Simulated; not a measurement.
# O on Al(111): molecular dynamics

Aim: see how the atoms of the slab or sheet move when hot. The start is relaxed first. Runs: 150 steps of 1 fs at constant energy, with velocities drawn for 1800 K; 200 steps of 1 fs at constant energy, with velocities drawn for 1800 K. The slab cell is 3×3, 3 layers thick, and the adsorbate is set down on it by hand.

All numbers below are computed with an electronic-structure code (DFT PBEsol, plane waves, PAW, scalar-relativistic, no spin polarisation).

## (1) The system as given

The cell holds 28 atoms (Al27O): a = 8.591 Å, b = 8.591 Å, c = 17.677 Å, α = 90.00°, β = 90.00°, γ = 60.00°.

Coordinates:

```cif
data_structure
_symmetry_space_group_name_H-M 'P 1'
_symmetry_Int_Tables_number 1
_cell_length_a 8.5913
_cell_length_b 8.5913
_cell_length_c 17.6765
_cell_angle_alpha 90.000
_cell_angle_beta 90.000
_cell_angle_gamma 60.000
_cell_volume 1129.93
loop_
_atom_site_label
_atom_site_type_symbol
_atom_site_fract_x
_atom_site_fract_y
_atom_site_fract_z
_atom_site_occupancy
Al1 Al 0.11111 0.11111 0.05657 1
Al2 Al 0.44444 0.11111 0.05657 1
Al3 Al 0.77778 0.11111 0.05657 1
Al4 Al 0.11111 0.44444 0.05657 1
Al5 Al 0.44444 0.44444 0.05657 1
Al6 Al 0.77778 0.44444 0.05657 1
Al7 Al 0.11111 0.77778 0.05657 1
Al8 Al 0.44444 0.77778 0.05657 1
Al9 Al 0.77778 0.77778 0.05657 1
Al10 Al 0.88889 0.22222 0.18885 1
Al11 Al 0.22222 0.22222 0.18885 1
Al12 Al 0.55556 0.22222 0.18885 1
Al13 Al 0.88889 0.55556 0.18885 1
Al14 Al 0.22222 0.55556 0.18885 1
Al15 Al 0.55556 0.55556 0.18885 1
Al16 Al 0.88889 0.88889 0.18885 1
Al17 Al 0.22222 0.88889 0.18885 1
Al18 Al 0.55556 0.88889 0.18885 1
Al19 Al 0.00000 0.00000 0.32113 1
Al20 Al 0.33333 0.00000 0.32113 1
Al21 Al 0.66667 0.00000 0.32113 1
Al22 Al 0.00000 0.33333 0.32113 1
Al23 Al 0.33333 0.33333 0.32113 1
Al24 Al 0.66667 0.33333 0.32113 1
Al25 Al 0.00000 0.66667 0.32113 1
Al26 Al 0.33333 0.66667 0.32113 1
Al27 Al 0.66667 0.66667 0.32113 1
O1 O 0.66685 0.16763 0.39355 1
```

## (2) Relaxing the start

input.yaml

```yaml
accuracy: low
crystal:
  lattice:
    - [8.591347, 0.0, 0.0]
    - [4.295674, 7.440325, 0.0]
    - [0.0, 0.0, 17.676537]
  atoms:
    - { symbol: Al, position: [0.1111111, 0.1111111, 0.0565722] }
    - { symbol: Al, position: [0.4444444, 0.1111111, 0.0565722] }
    - { symbol: Al, position: [0.7777778, 0.1111111, 0.0565722] }
    - { symbol: Al, position: [0.1111111, 0.4444444, 0.0565722] }
    - { symbol: Al, position: [0.4444444, 0.4444444, 0.0565722] }
    - { symbol: Al, position: [0.7777778, 0.4444444, 0.0565722] }
    - { symbol: Al, position: [0.1111111, 0.7777778, 0.0565722] }
    - { symbol: Al, position: [0.4444444, 0.7777778, 0.0565722] }
    - { symbol: Al, position: [0.7777778, 0.7777778, 0.0565722] }
    - { symbol: Al, position: [-0.1111111, 0.2222222, 0.1888531] }
    - { symbol: Al, position: [0.2222222, 0.2222222, 0.1888531] }
    - { symbol: Al, position: [0.5555556, 0.2222222, 0.1888531] }
    - { symbol: Al, position: [-0.1111111, 0.5555556, 0.1888531] }
    - { symbol: Al, position: [0.2222222, 0.5555556, 0.1888531] }
    - { symbol: Al, position: [0.5555556, 0.5555556, 0.1888531] }
    - { symbol: Al, position: [-0.1111111, 0.8888889, 0.1888531] }
    - { symbol: Al, position: [0.2222222, 0.8888889, 0.1888531] }
    - { symbol: Al, position: [0.5555556, 0.8888889, 0.1888531] }
    - { symbol: Al, position: [0.0, 0.0, 0.321134] }
    - { symbol: Al, position: [0.3333333, 0.0, 0.321134] }
    - { symbol: Al, position: [0.6666667, 0.0, 0.321134] }
    - { symbol: Al, position: [0.0, 0.3333333, 0.321134] }
    - { symbol: Al, position: [0.3333333, 0.3333333, 0.321134] }
    - { symbol: Al, position: [0.6666667, 0.3333333, 0.321134] }
    - { symbol: Al, position: [0.0, 0.6666667, 0.321134] }
    - { symbol: Al, position: [0.3333333, 0.6666667, 0.321134] }
    - { symbol: Al, position: [0.6666667, 0.6666667, 0.321134] }
    - { symbol: O, position: [0.6668531, 0.1676316, 0.3935464] }
basis:
  ecutwfc: 420.0
kpoints:
  mp_grid: { grid: [2, 2, 1] }
hamiltonian:
  xc: pbesol
scf:
  occupations: { method: fermi_dirac, width: 0.15 }
  lower_state_search: "off"
relax:
  f_tol: 0.08
  max_steps: 25
  adjacent_minimum: "off"
  constraints: [{ sites: [0, 1, 2, 3, 4, 5, 6, 7, 8] }]
output:
  write_density: true
  write_potential: true
  elf: true
  volumetric_format: npy
```

Started as:

```bash
$ dft run input.yaml --threads 2 --pin off --max-ram 5120MiB --backend cpu --events-out ev --progress --plain --runs-dir out
```

The log of the run, cut to the lines that bear on the results:

```text
Warning: RAYON_NUM_THREADS=2 ignored (pool sized by the plan → 2); use --threads N
band count auto-derived: 75 (N_el = 87.0; filled up to band 44; 72 by the electrons, moments and atoms)
[...]
Pseudopotentials: kind: paw
Pseudopotential: Al, paw, valence charge 3, recommended cutoff 420 eV (normal), Al.paw
Pseudopotential: O, paw, valence charge 6, recommended cutoff 420 eV (normal), O.paw
Functional definition: PBEsol
[...]
Crystal: 28 atoms, lattice volume = 1129.927 Å³
Basis set: ecut = 420 eV, 22145 PW (Γ), exchange–correlation on 120×120×240 points (8 copies of the dense FFT grid, shifted against one another)
Bands: 75, of which v1, the nominal top of the filled ones, is band 44 counted from 1 (43 counted from 0)
[...]
Space group: P1 (ITA 1), of the structure as read, at distance tolerance 1.0e-4 Å
k-points: 4
[...]
SCF iter   1: F=—  HF=-14717.617654 eV  |F-HF|=—  |Δ(HF+E_count)|=         —  Δρ=4.25e-3  dr2=7.17e-1  ethr=1.77e-3  ⟨swp⟩=11.2  Hψ=1981  notcnv=0
[...]
relax step   1: F+E_penalty+E_count = -14717.55094584 eV  Δ(F+E_penalty+E_count) = +0.000e0 eV  max|allowed force component| = 2.786e0 eV/Å  Δτ_max = 0.0000 Å  (6 SCF iters, dr2 threshold 1.00e-4 eV, accepted)
[...]
relax step   7: F+E_penalty+E_count = -14718.96130673 eV  Δ(F+E_penalty+E_count) = -7.443e-2 eV  max|allowed force component| = 7.637e-2 eV/Å  Δτ_max = 0.1431 Å  (5 SCF iters, dr2 threshold 9.24e-5 eV, accepted)
[...]
relax step   8: F+E_penalty+E_count = -14718.96130782 eV  Δ(F+E_penalty+E_count) = -1.092e-6 eV  max|allowed force component| = 7.617e-2 eV/Å  Δτ_max = 0.0000 Å  (3 SCF iters, accepted)
NSCF: frozen V_eff on 4 k-points
[...]
```

## (3) The log goes on: start relaxed

The log, continued:

```text
WARN: The output density's exchange-correlation potential varies sharply where the density is thin. Do not read a vacuum level from v_tot or v_xc, or from such a field of the output density. On a cell that repeats whose density bears no net charge and no dipole along the vacuum's axis use v_es (v_loc + v_h of the components); under efield.dipole_correction with no amplitude use v_es + v_field, which holds any external_charges[].barrier, or the levels of the report's work_function block, which leave it out; under a non-zero efield.amplitude the vacuum is tilted and has no level; on a cell that repeats and bears such a dipole with no correction it is tilted too, and efield.dipole_correction with no amplitude gives each side of its ramp a level where efield: is served; in a cell that repeats whose density bears a net charge (total_charge, or a fill off its count) it is curved and has none; of a slab under crystal.periodic whose density bears no net charge use v_es, which has a level on each side, short of where the two are joined; of another it falls or rises all the way out and has none; of a slab beside external_charges read slab_vacuum_level instead, which it has where they leave it neutral. The grid or the basis barely resolves most such structure, and the values can differ between equally converged runs; as a rule a tighter scf.convergence.dr2_threshold does not remove it. Where the density itself ripples (under the LDA too) a higher basis.ecutwfc lessens it. The files hold the spikes' plane waves up to the density's cutoff. Files: v_tot_of_output_density and the like, and their columns of v_z.tsv (output.write_potential); v_xc_of_output_density and the like, and their columns of v_comp_z.tsv (output.write_potential_components). Measured: with its Gaussian average of σ = 0.25 Å subtracted twice, the exchange-correlation potential is over 0.1 eV at 264 of the grid points where the equally averaged density (valence and model cores) is under 1e-3 e/Å³, and 0.226 eV at the most among them, at an averaged density of 1.9e-7 e/Å³. The input density's (outcome.potential() and, of a run that writes arrays, v_tot and v_xc) is over 0.1 eV, so measured, at 5 points of its own thin density, 0.110 eV at the most. See output.write_potential in the manual, Limitations
Free energy (F): -14718.961308 eV
Harris-Foulkes:  -14718.961308 eV  (|F-HF|=1.20e-8)
Internal energy: -14718.122102 eV  (E = F + TS)
E sigma→0 (E₀):  -14718.541705 eV
Entropy (-TS):   -0.839206 eV (-29.972 meV/atom)
Fermi energy:    0.706666 eV
--- Per-component energies (eV) ---
  E_band       = -329.270803
  E_kinetic    = 763.702139
  E_local      = -11571.681030  (includes V_loc(G=0)·N_el)
  E_nonlocal   = 331.241000
  E_hartree    = 5568.359597
  E_xc         = -1118.385291
  E_vxc        = -856.623997  (∫ρ·V_xc dr)
  E_paw        = -12428.584974  (= ΣΔE_a)
  E_vpaw       = -132.627668  (= ΣTr[D̂ρ^β])
  E_aug_tail   = 0.002378  (compensation charges beyond the density's cutoff)
  E_ewald      = 3736.672038
  E_core_change = 0.552042  (= ΣΔE_core)
  E_smearing   = -0.839206  (= −TS)
  E_closure    = 0.000000  (closes the sum)
  Σ components = -14718.961308   (vs F -14718.961308, Δ=0.00e0)
--- Forces (eV/Å), atoms counted from 1 ---
  atom   1  Al     0.11556963    -0.00625724     0.03232321
  atom   2  Al    -0.12497835    -0.00207162     0.02919758
  atom   3  Al    -0.00549200     0.00328883    -0.03949715
  atom   4  Al    -0.00717594     0.00426097    -0.05404139
  atom   5  Al    -0.06058015     0.10944510     0.02922990
  atom   6  Al     0.05044311     0.10901024     0.03039009
[...]
  atom   7  Al     0.06332702    -0.09684283     0.03226771
  atom   8  Al    -0.00412010     0.00249629    -0.08576254
  atom   9  Al    -0.06909372    -0.09804539     0.03025670
  atom  10  Al     0.01033610     0.00585052    -0.00251713
  atom  11  Al     0.00464892     0.00199348     0.01389465
  atom  12  Al     0.01227983    -0.00731706    -0.00091328
  atom  13  Al     0.01396260    -0.00827755     0.00328569
  atom  14  Al     0.00042931    -0.00516097     0.01389921
  atom  15  Al     0.01092961     0.00568416     0.01884166
  atom  16  Al    -0.00003604    -0.01195546    -0.00215591
  atom  17  Al    -0.00382801     0.00216062     0.01772240
  atom  18  Al     0.00054206    -0.01240429     0.01948057
  atom  19  Al    -0.06385694     0.03697105     0.00446384
  atom  20  Al    -0.00653083     0.00427385    -0.01780108
  atom  21  Al     0.06350805     0.04108972     0.00254308
  atom  22  Al     0.01451688     0.00450072    -0.00655441
  atom  23  Al    -0.01172012     0.00690433    -0.01234606
  atom  24  Al    -0.00384427    -0.07616542     0.00311692
  atom  25  Al     0.00334838    -0.01416747    -0.00661699
  atom  26  Al    -0.00788181     0.00363053    -0.01776828
  atom  27  Al     0.00469919    -0.00214191     0.00273768
  atom  28  O      0.00052613    -0.00071280    -0.03779078
  max |Σ_I F_I| component: 1.14e-4 eV/Å
--- Band table (eV) ---
  k-point 0: bands = ["-19.3661", "-9.6934", "-7.9339", "-7.3310", "-7.3287", "-7.1270", "-7.1120", "-7.1119", "-6.9251", "-6.3393", "-6.3371", "-5.4931", "-5.4420", "-5.4119", "-5.4115", "-5.0441", "-4.7143", "-4.7113", "-3.6727", "-2.8122", "-2.8115", "-2.8080", "-2.5171", "-2.5165", "-2.3037", "-2.0452", "-1.9907", "-1.9869", "-1.9867", "-1.7543", "-1.7519", "-1.4881", "-0.6813", "-0.6801", "-0.1096", "0.0318", "0.0333", "0.1152", "0.1171", "0.1181", "0.1762", "0.1796", "0.2129", "0.6277", "0.7019", "0.7041", "0.8515", "0.8979", "0.8995", "1.3820", "1.6042", "2.1964", "2.2091", "2.2096", "2.2905", "2.2943", "2.3712", "2.3837", "2.6084", "2.6123", "3.3604", "3.3605", "3.5258", "3.7986", "3.8025", "3.8884", "3.9128", "3.9141", "3.9766", "4.5155", "4.6152", "4.7024", "4.7037", "4.7141", "4.9921"]
  k-point 1: bands = ["-19.3661", "-9.1058", "-8.9903", "-7.8434", "-7.7210", "-7.4924", "-7.1531", "-6.6590", "-6.2605", "-5.9594", "-5.5883", "-5.2170", "-5.1769", "-5.0148", "-4.9161", "-4.6138", "-4.4994", "-4.2664", "-3.8337", "-3.7808", "-3.5223", "-3.4618", "-3.3807", "-3.1192", "-2.9438", "-2.6754", "-2.0656", "-1.7359", "-1.6217", "-1.4937", "-1.4907", "-1.3705", "-1.2831", "-1.2071", "-0.7735", "-0.7224", "-0.5992", "-0.3820", "-0.3341", "0.0482", "0.3911", "0.4217", "0.4465", "0.9366", "0.9637", "1.4243", "1.8439", "1.9448", "1.9568", "2.1205", "2.2547", "2.2575", "2.4345", "2.4451", "2.5443", "2.7276", "2.8423", "3.0842", "3.0908", "3.1966", "3.3145", "3.4057", "3.5615", "3.6626", "3.6715", "4.1007", "4.1272", "4.1851", "4.2228", "4.4229", "4.4618", "4.4832", "4.6063", "4.8834", "5.0365"]
  k-point 2: bands = ["-19.3661", "-9.1054", "-8.9904", "-7.8441", "-7.7214", "-7.4910", "-7.1542", "-6.6618", "-6.2577", "-5.9575", "-5.5874", "-5.2177", "-5.1788", "-5.0140", "-4.9160", "-4.6141", "-4.4972", "-4.2664", "-3.8310", "-3.7843", "-3.5247", "-3.4621", "-3.3805", "-3.1173", "-2.9457", "-2.6767", "-2.0657", "-1.7378", "-1.6226", "-1.4968", "-1.4904", "-1.3714", "-1.2813", "-1.2048", "-0.7707", "-0.7227", "-0.5965", "-0.3811", "-0.3343", "0.0518", "0.3909", "0.4221", "0.4467", "0.9340", "0.9635", "1.4261", "1.8412", "1.9395", "1.9559", "2.1218", "2.2557", "2.2560", "2.4359", "2.4419", "2.5437", "2.7283", "2.8397", "3.0827", "3.0916", "3.1994", "3.3176", "3.4097", "3.5633", "3.6639", "3.6734", "4.1005", "4.1264", "4.1865", "4.2207", "4.4226", "4.4607", "4.4835", "4.6071", "4.8828", "5.0356"]
  k-point 3: bands = ["-19.3661", "-9.1057", "-8.9903", "-7.8435", "-7.7209", "-7.4924", "-7.1531", "-6.6591", "-6.2604", "-5.9593", "-5.5884", "-5.2169", "-5.1770", "-5.0148", "-4.9162", "-4.6138", "-4.4994", "-4.2664", "-3.8337", "-3.7808", "-3.5224", "-3.4618", "-3.3806", "-3.1191", "-2.9438", "-2.6754", "-2.0656", "-1.7359", "-1.6217", "-1.4938", "-1.4907", "-1.3705", "-1.2831", "-1.2071", "-0.7735", "-0.7224", "-0.5992", "-0.3819", "-0.3342", "0.0483", "0.3911", "0.4217", "0.4465", "0.9365", "0.9636", "1.4243", "1.8439", "1.9447", "1.9567", "2.1206", "2.2546", "2.2575", "2.4344", "2.4450", "2.5443", "2.7278", "2.8422", "3.0842", "3.0908", "3.1967", "3.3145", "3.4057", "3.5616", "3.6626", "3.6715", "4.1008", "4.1273", "4.1850", "4.2227", "4.4229", "4.4618", "4.4831", "4.6064", "4.8834", "5.0365"]
--- Relaxed structure (8 steps of the walk, 8 accepted, 0 SCFs on fresh bases) ---
  F+E_penalty+E_count = -14718.96130782 eV   max|allowed force component| = 7.617e-2 eV/Å
  atoms:
    - { symbol: Al, position: [0.11111110000000002, 0.11111109999999999, 0.0565722] }
    - { symbol: Al, position: [0.4444444000000001, 0.11111109999999999, 0.0565722] }
    - { symbol: Al, position: [0.7777778000000001, 0.11111109999999999, 0.0565722] }
    - { symbol: Al, position: [0.11111110000000013, 0.44444439999999996, 0.0565722] }
    - { symbol: Al, position: [0.4444444000000001, 0.44444439999999996, 0.0565722] }
    - { symbol: Al, position: [0.7777778000000001, 0.44444439999999996, 0.0565722] }
    - { symbol: Al, position: [0.11111110000000013, 0.7777778, 0.0565722] }
    - { symbol: Al, position: [0.4444444000000002, 0.7777778, 0.0565722] }
    - { symbol: Al, position: [0.7777778000000002, 0.7777778, 0.0565722] }
    - { symbol: Al, position: [-0.110204358986965, 0.22455805172440702, 0.1866015757247731] }
    - { symbol: Al, position: [0.2214937680009964, 0.22137761300277745, 0.18725232715618353] }
    - { symbol: Al, position: [0.5495136483963234, 0.2252637407443402, 0.18668996332960924] }
    - { symbol: Al, position: [-0.11440193810967794, 0.5572231225209887, 0.1872620997307313] }
    - { symbol: Al, position: [0.221501535675532, 0.5571668362740326, 0.18725376821173823] }
    - { symbol: Al, position: [0.5532612026881613, 0.5577458185432995, 0.18773837363006063] }
    - { symbol: Al, position: [-0.11020101805560123, 0.8856781694509887, 0.1865997120521629] }
    - { symbol: Al, position: [0.22353825722823067, 0.8882497811464267, 0.1878713257288635] }
    - { symbol: Al, position: [0.5532576063764685, 0.889038160254959, 0.1877350439781602] }
    - { symbol: Al, position: [0.01123726277489093, -0.005615197314216445, 0.3203910288408972] }
    - { symbol: Al, position: [0.33282999579480976, -0.00011570459657303478, 0.320865948988348] }
    - { symbol: Al, position: [0.65973912138717, -0.005732549171188943, 0.32037552356202226] }
    - { symbol: Al, position: [0.001770228685239128, 0.3369694103358746, 0.3180240395823517] }
    - { symbol: Al, position: [0.32610458975862544, 0.33696193238745453, 0.31816842246898674] }
    - { symbol: Al, position: [0.6597336992416154, 0.3460336663206663, 0.3203662422529376] }
    - { symbol: Al, position: [0.001788227852962787, 0.6612667048807654, 0.31802696147440745] }
    - { symbol: Al, position: [0.33286165630933184, 0.6673182361451073, 0.3208674868409437] }
    - { symbol: Al, position: [0.6647776994364831, 0.667622914395706, 0.320414278638915] }
    - { symbol: O, position: [0.7767209687842049, 0.11166426631540755, 0.3574803159072351] }
```

It took 43 s on 2 threads of Intel Xeon 6975P-C (Granite Rapids), shared host; peak memory 1.7 GiB.

The steps of the relaxation:

```
step  energy from step 1 (eV/cell)  largest force component (eV/Å)
   1                        0.0000                          2.7860
   2                       -0.4000                          2.0411
   3                       -0.6908                          0.5784
   4                       -0.8886                          0.8328
   5                       -1.1325                          0.9897
   6                       -1.3359                          0.5485
   7                       -1.4104                          0.0764
   8                       -1.4104                          0.0762
```

Step 1 is the start. Step 8 solves the same geometry again. 9 atoms are held fixed.

Largest move: O28, 1.04 Å.

## (4) Run 1

150 steps of 1 fs at constant energy, with velocities drawn for 1800 K, from the relaxed start.

input.yaml

```yaml
accuracy: low
crystal:
  lattice:
    - [8.591347, 0.0, 0.0]
    - [4.295674, 7.440325, 0.0]
    - [0.0, 0.0, 17.676537]
  atoms:
    - { symbol: Al, position: [0.1111111, 0.1111111, 0.0565722] }
    - { symbol: Al, position: [0.4444444, 0.1111111, 0.0565722] }
    - { symbol: Al, position: [0.7777778, 0.1111111, 0.0565722] }
    - { symbol: Al, position: [0.1111111, 0.4444444, 0.0565722] }
    - { symbol: Al, position: [0.4444444, 0.4444444, 0.0565722] }
    - { symbol: Al, position: [0.7777778, 0.4444444, 0.0565722] }
    - { symbol: Al, position: [0.1111111, 0.7777778, 0.0565722] }
    - { symbol: Al, position: [0.4444444, 0.7777778, 0.0565722] }
    - { symbol: Al, position: [0.7777778, 0.7777778, 0.0565722] }
    - { symbol: Al, position: [-0.11020436, 0.22455805, 0.18660158] }
    - { symbol: Al, position: [0.22149377, 0.22137761, 0.18725233] }
    - { symbol: Al, position: [0.54951365, 0.22526374, 0.18668996] }
    - { symbol: Al, position: [-0.11440194, 0.55722312, 0.1872621] }
    - { symbol: Al, position: [0.22150154, 0.55716684, 0.18725377] }
    - { symbol: Al, position: [0.5532612, 0.55774582, 0.18773837] }
    - { symbol: Al, position: [-0.11020102, 0.88567817, 0.18659971] }
    - { symbol: Al, position: [0.22353826, 0.88824978, 0.18787133] }
    - { symbol: Al, position: [0.55325761, 0.88903816, 0.18773504] }
    - { symbol: Al, position: [0.01123726, -0.0056152, 0.32039103] }
    - { symbol: Al, position: [0.33283, -0.0001157, 0.32086595] }
    - { symbol: Al, position: [0.65973912, -0.00573255, 0.32037552] }
    - { symbol: Al, position: [0.00177023, 0.33696941, 0.31802404] }
    - { symbol: Al, position: [0.32610459, 0.33696193, 0.31816842] }
    - { symbol: Al, position: [0.6597337, 0.34603367, 0.32036624] }
    - { symbol: Al, position: [0.00178823, 0.6612667, 0.31802696] }
    - { symbol: Al, position: [0.33286166, 0.66731824, 0.32086749] }
    - { symbol: Al, position: [0.6647777, 0.66762291, 0.32041428] }
    - { symbol: O, position: [0.77672097, 0.11166427, 0.35748032] }
basis:
  ecutwfc: 420.0
kpoints:
  mp_grid: { grid: [2, 2, 1] }
hamiltonian:
  xc: pbesol
scf:
  occupations: { method: fermi_dirac, width: 0.15 }
  lower_state_search: "off"
md:
  timestep: 1
  n_steps: 150
  ensemble: nve
  temperature: 1800.0
  initial_velocities: maxwell_boltzmann
  seed: 945655
  constraints: [{ sites: [0, 1, 2, 3, 4, 5, 6, 7, 8] }]
```

Started as:

```bash
$ dft run input.yaml --threads 2 --pin off --max-ram 5120MiB --backend cpu --events-out ev --progress --plain --runs-dir out
```

The log of the run, cut to the lines that bear on the results:

```text
Warning: md: disabling space-group detection — thermal motion breaks the input geometry's symmetry, so no spatial operation reduces the k-mesh or symmetrises the density; time reversal is kept, so that k and −k are solved as one point where they differ and the mesh holds both, and exact [...]
Warning: RAYON_NUM_THREADS=2 ignored (pool sized by the plan → 2); use --threads N
band count auto-derived: 75 (N_el = 87.0; filled up to band 44; 72 by the electrons, moments and atoms)
[...]
[... 2 set-up lines as earlier in the session ...]
[...]
md step    20: t =    20.00 fs  T =   939.0 K  F+E_penalty+E_count = -14716.84549859 eV  E_kin = 2.306188 eV  conserved = -14714.53931062 eV  (6 SCF iters)
[...]
md step    30: t =    30.00 fs  T =   514.8 K  F+E_penalty+E_count = -14715.80331768 eV  E_kin = 1.264361 eV  conserved = -14714.53895702 eV  (5 SCF iters)
[...]
md step    38: t =    38.00 fs  T =   443.5 K  F+E_penalty+E_count = -14715.62831216 eV  E_kin = 1.089122 eV  conserved = -14714.53919057 eV  (3 SCF iters)
md step    39: t =    39.00 fs  T =   448.5 K  F+E_penalty+E_count = -14715.64083480 eV  E_kin = 1.101602 eV  conserved = -14714.53923322 eV  (2 SCF iters)
```

## (5) The output, continued: dynamics from the start

Output, continued, cut to the lines that bear on the results:

```text
md step    40: t =    40.00 fs  T =   455.9 K  F+E_penalty+E_count = -14715.65887495 eV  E_kin = 1.119599 eV  conserved = -14714.53927609 eV  (6 SCF iters)
[...]
md step    61: t =    61.00 fs  T =   725.6 K  F+E_penalty+E_count = -14716.32167958 eV  E_kin = 1.782061 eV  conserved = -14714.53961895 eV  (2 SCF iters)
[...]
  atom   4  Al    -0.12049746    -0.08883730     0.15885794
  atom   5  Al     0.01131687     0.07495458     0.28224022
  atom   6  Al     0.02001641     0.19620773     0.18778656
  atom   7  Al    -0.03576441     0.11216409     0.19959267
  atom   8  Al    -0.05207100     0.01244322     0.18164649
[...]
--- MD trajectory: 150 steps, t = 0.0 → 150.0 fs ---
  final state: T = 818.4 K   F+E_penalty+E_count = -14716.54952371 eV   E_kin = 2.009982 eV
  conserved energy: peak-to-peak 1.661e-3 eV (5.930e-5 eV/atom) over 150.0 fs
```

It took 9.3 min on 2 threads of Intel Xeon 6975P-C (Granite Rapids), shared host; peak memory 1.8 GiB.

(Continued in part 2 of 3.)
